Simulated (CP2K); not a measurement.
# C4H7As (SMILES C=C1CC1[AsH2]) at PM3

Aim: the energy change on altering one bond length of C4H7As at PM3, from 2 runs. 

Program for the calculation: CP2K 2026.2.

3 further runs of the same task are left out: 1 that didn't finish, 2 set aside as unsound or not needed.

## 1. Starting point

C4H7As has 12 atoms, charge 0, and is taken as a singlet. SMILES: `C=C1CC1[AsH2]`. The shape comes from GFN2-xTB, which is rough for such elements, and wasn't checked as a minimum. This is one conformer, not always the lowest.

Bond lengths: C1–C2 1.309 Å, C2–C3 1.463 Å, C2–C4 1.461 Å, C3–C4 1.522 Å, C4–As5 1.972 Å, C1–H6 1.079 Å, C1–H7 1.079 Å, C3–H8 1.084 Å, C3–H9 1.083 Å, C4–H10 1.088 Å, As5–H11 1.502 Å, As5–H12 1.507 Å. Some angles: C1–C2–C3 148.1°, C1–C2–C4 149.1°, C3–C2–C4 62.8°, C2–C3–C4 58.5°, C2–C4–C3 58.7°, C2–C4–As5 120.5°, C3–C4–As5 121.3°, C2–C1–H6 121.6°, C2–C1–H7 121.6°, C2–C3–H8 118.2°.

## 2. The energy at PM3

Contents of calc.inp:

```
&force_eval
    method QUICKSTEP
    &dft
        &qs
            method PM3
            eps_default 1.0E-10
            &se
                &coulomb
                    cutoff [angstrom] 50
                    rc_range [angstrom] 0
                &end coulomb
                &exchange
                    cutoff [angstrom] 50
                    rc_range [angstrom] 0
                &end exchange
            &end se
        &end qs
        &poisson
            periodic NONE
            poisson_solver ANALYTIC
        &end poisson
        &scf
            scf_guess ATOMIC
            eps_scf 1.0E-07
            max_scf 150
            added_mos 4
            &diagonalization
                algorithm STANDARD
            &end diagonalization
            &mixing
                method DIRECT_P_MIXING
                alpha 0.4
            &end mixing
        &end scf
        &print
            &moments
                periodic F
                reference COM
                max_moment 1
            &end moments
            &mo ON
                energies T
                occupation_numbers T
                ndigits 6
                &each
                    qs_scf 0
                &end each
                add_last NUMERIC
            &end mo
            &hirshfeld OFF
            &end hirshfeld
        &end print
    &end dft
    &subsys
        &cell
            abc 19.7 20.9 19.9
            periodic NONE
        &end cell
        &coord
            UNIT bohr
            C     -1.9446794     3.3210803     0.1841160
            C     -0.4545736     1.3793678     0.5413309
            C      0.2036747    -0.8230702     2.0768657
            C      1.6722564    -0.1617417    -0.3068159
            As     1.3971879    -2.2352625    -3.3915104
            H     -3.4714269     3.7477615     1.4656527
            H     -1.6967662     4.5807906    -1.3999091
            H     -1.0440359    -2.4476678     2.0259565
            H      1.0852508    -0.5261753     3.8989585
            H      3.5496049     0.6358361    -0.0441062
            H     -1.3532707    -2.8030497    -2.9858807
            H      2.0567968    -4.6678503    -2.0646770
        &end coord
        &topology
            &center_coordinates
            &end center_coordinates
        &end topology
    &end subsys
&end force_eval

&global
    project calc
    run_type ENERGY
    print_level MEDIUM
&end global
```

Started as:

```
$ OMP_NUM_THREADS=1 cp2k.psmp calc.inp > calc.out
```

The program printed:

```text
CP2K| version string:                                       CP2K version 2026.2
[...]
 GLOBAL| Method name                                                        CP2K
[...]
 GLOBAL| Run type                                                         ENERGY
[...]
                             - Atoms:                                         12
[...]
                             - Spherical basis functions:                     27
[...]
 Number of electrons:                                                         28
[...]
     1 P_Mix/Diag. 0.40E+00    0.0     0.89089720       -18.1232467813 -1.81E+01
[...]
    18 DIIS/Diag.  0.48E-07    0.0     0.00000010       -25.8981094246 -2.20E-13
  *** SCF run converged in    18 steps ***
  Core-core repulsion energy [eV]:                           1920.68471615423937
  Core Hamiltonian energy [eV]:                             -1042.81181946233824
  Two-electron integral energy [eV]:                        -3165.19258680723078
  Electronic energy [eV]:                                   -2625.40811286595363
  Total energy [eV]:                                         -704.72339671171437
  Atomic reference energy [eV]:                               707.65821289396513
  Heat of formation [kcal/mol]:                                67.67847431077801
[...]
 SE_DIPOLE| Moment [Debye]          0.27194436       0.32235758      -0.48580692
 SE_DIPOLE| Derivative [a.u.]       0.00000000       0.00000000       0.00000000
 ENERGY| Total FORCE_EVAL ( QS ) energy [hartree]            -25.898109424593585
[...]
```

It took 1.1 s on 1 thread of Intel Xeon Platinum 8488C (Sapphire Rapids), shared host; peak memory 0.18 GiB.

## 3. The distorted shape at the same level

Contents of calc.inp:

```
&FORCE_EVAL
    METHOD QS
    &DFT
        CHARGE 0
        MULTIPLICITY 1
        &QS
            METHOD PM3
            EPS_DEFAULT 1.0E-10
            &SE
                &COULOMB
                    CUTOFF [angstrom] 50
                    RC_RANGE [angstrom] 0
                &END
                &EXCHANGE
                    CUTOFF [angstrom] 50
                    RC_RANGE [angstrom] 0
                &END
            &END
        &END
        &POISSON
            PERIODIC NONE
            POISSON_SOLVER ANALYTIC
        &END
        &SCF
            SCF_GUESS ATOMIC
            EPS_SCF 1.0E-07
            MAX_SCF 150
            ADDED_MOS 4
            &DIAGONALIZATION
                ALGORITHM STANDARD
            &END
            &MIXING
                METHOD DIRECT_P_MIXING
                ALPHA 0.4
            &END
        &END
        &PRINT
            &MOMENTS
                PERIODIC F
                REFERENCE COM
                MAX_MOMENT 1
            &END
            &MO ON
                ENERGIES T
                OCCUPATION_NUMBERS T
                NDIGITS 6
                &EACH
                    QS_SCF 0
                &END
                ADD_LAST NUMERIC
            &END
            &HIRSHFELD OFF
            &END
        &END
    &END
    &SUBSYS
        &CELL
            ABC [angstrom] 19.7 20.9 20.1
            PERIODIC NONE
        &END
        &COORD
            UNIT bohr
            C     -2.1209814     3.2617051    -0.1802742
            C     -0.6308756     1.3199926     0.1769407
            C      0.0273727    -0.8824454     1.7124755
            C      1.4959544    -0.2211169    -0.6712062
            As     1.2208859    -2.2946377    -3.7559006
            H     -3.6477289     3.6883863     1.1012625
            H     -1.8730682     4.5214154    -1.7642993
            H     -1.2203379    -2.5070430     1.6615663
            H      1.0852508    -0.5261753     3.8989585
            H      3.3733029     0.5764610    -0.4084964
            H     -1.5295727    -2.8624249    -3.3502709
            H      1.8804948    -4.7272255    -2.4290672
        &END
        &TOPOLOGY
            &CENTER_COORDINATES
            &END
        &END
    &END
&END

&GLOBAL
    PROJECT_NAME calc
    RUN_TYPE ENERGY
    PRINT_LEVEL MEDIUM
&END
```

Started as:

```
$ OMP_NUM_THREADS=1 cp2k.psmp calc.inp > calc.out
```

The program printed:

```text
CP2K| version string:                                       CP2K version 2026.2
[...]
 GLOBAL| Method name                                                        CP2K
[...]
 GLOBAL| Run type                                                         ENERGY
[...]
                             - Atoms:                                         12
[...]
                             - Spherical basis functions:                     27
[...]
 Number of electrons:                                                         28
[...]
     1 P_Mix/Diag. 0.40E+00    0.0     0.89086078       -18.1862608865 -1.82E+01
[...]
    18 DIIS/Diag.  0.47E-07    0.0     0.00000010       -25.8806582050 -2.20E-13
  *** SCF run converged in    18 steps ***
  Core-core repulsion energy [eV]:                           1910.21435607337389
  Core Hamiltonian energy [eV]:                             -1041.36429031667262
  Two-electron integral energy [eV]:                        -3146.19718126781345
  Electronic energy [eV]:                                   -2614.46288095057889
  Total energy [eV]:                                         -704.24852487720534
  Atomic reference energy [eV]:                               707.65821289396513
  Heat of formation [kcal/mol]:                                78.62927983212558
[...]
 SE_DIPOLE| Moment [Debye]          0.24929927       0.32242303      -0.54420492
 SE_DIPOLE| Derivative [a.u.]       0.00000000       0.00000000       0.00000000
 ENERGY| Total FORCE_EVAL ( QS ) energy [hartree]            -25.880658205022677
[...]
```

Run time: 1.3 s. Hardware: 1 thread of Intel Xeon Platinum 8488C (Sapphire Rapids), shared host; peak memory 0.18 GiB.

## 4. Summary of results

At PM3:

```
                                                         quantity          value
                                        first shape: total energy   -25.89811 Eh
                                       first shape: dipole moment         0.64 D
                                         first shape: HOMO energy       -9.64 eV
                                         first shape: LUMO energy        0.30 eV
                                       first shape: HOMO–LUMO gap        9.94 eV
                                   first shape: heat of formation  67.7 kcal/mol
                                    distorted shape: total energy   -25.88066 Eh
                                   distorted shape: dipole moment         0.68 D
                                     distorted shape: HOMO energy       -9.63 eV
                                     distorted shape: LUMO energy        0.29 eV
                                   distorted shape: HOMO–LUMO gap        9.91 eV
                               distorted shape: heat of formation  78.6 kcal/mol
energy change with the C3–H9 bond stretched from 1.083 to 1.299 Å       0.475 eV
```

In words: With the C3–H9 bond stretched from 1.083 to 1.299 Å the energy rises by 0.47 eV (45.8 kJ/mol). The first shape isn't relaxed at this level, so the change isn't measured from a minimum.
